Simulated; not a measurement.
**Ti2O: single point with PBEsol**

The system is Ti2O.

```
Ti O
1.0
     2.91940    0.00000    0.00000
    -1.45970    2.52827    0.00000
     0.00000    0.00000    4.71300
Ti O
2 1
Direct
  0.34209 0.66171 0.72915
  0.67207 0.34325 0.28370
  0.01266 0.01127 0.00122
```

The cell isn't the ideal one: atoms moved at random, drawn with an rms of 0.05 Å.

```yaml
Program: an electronic-structure code
Task: single point
Functional: PBEsol
Potentials_or_basis: built-in PAW
Cutoff: "420 eV (not typed: the program's choice for these potentials)"
k_mesh: 10 × 10 × 6
Occupations: fermi-dirac, width 0.05 eV
Spin: no spin polarisation
```

```yaml
Pressure: 4.6 GPa
Largest_force: 1.335 eV/Å
Band_gap_on_the_k_mesh: none (metal or under the smearing width)
```

Forces in eV/Å, atoms in the order of the input:
```
Ti  -0.075  0.204  1.008
Ti   0.104 -0.003 -1.331
O   -0.029 -0.200  0.322
```

Stress tensor (GPa, compression positive):
```
 3.34 -0.34  0.07
-0.34  2.85 -0.29
 0.07 -0.29  7.46
```

Levels at points of the mesh, in eV from the Fermi level:
```tsv
k point	band 11	band 12	band 13	band 14	band 15	band 16	band 17	band 18	band 19
(0.00, 0.00, 0.00)	-5.84	-5.78	-3.69	-0.38	0.32	0.49	0.54	0.95	1.05
(0.00, 0.00, -0.50)	-5.94	-5.87	-1.99	-1.57	0.11	0.13	1.43	1.96	2.07
(0.00, -0.50, 0.00)	-6.95	-6.31	-2.84	-1.39	-0.43	1.26	1.71	3.02	3.14
(0.00, -0.50, -0.50)	-6.97	-6.21	-1.64	-1.41	-0.62	-0.35	0.86	2.97	3.14
(-0.50, 0.00, 0.00)	-6.96	-6.33	-2.82	-1.36	-0.43	1.24	1.76	2.97	3.14
(-0.50, 0.00, -0.50)	-6.98	-6.23	-1.62	-1.38	-0.58	-0.41	0.88	2.98	3.13
(-0.50, -0.50, 0.00)	-6.97	-6.37	-2.80	-1.32	-0.45	1.27	1.78	2.95	3.08
(-0.50, -0.50, -0.50)	-7.00	-6.27	-1.58	-1.33	-0.53	-0.49	0.89	3.00	3.11
```

It took 9.2 s on 2 threads of AMD EPYC 7R43 64-Core Processor (Zen 3) (shared host), peak memory 0.55 GiB.

Caveat: the pressure holds a Pulay correction of +0.4 GPa for the finite cutoff; semilocal functionals often make such compounds metallic where correlation or magnetic order opens a gap, which also shifts bond lengths; the PAW data sets come from PBE, with cores solved anew for the run's functional, which leaves a small shift of forces and pressure.
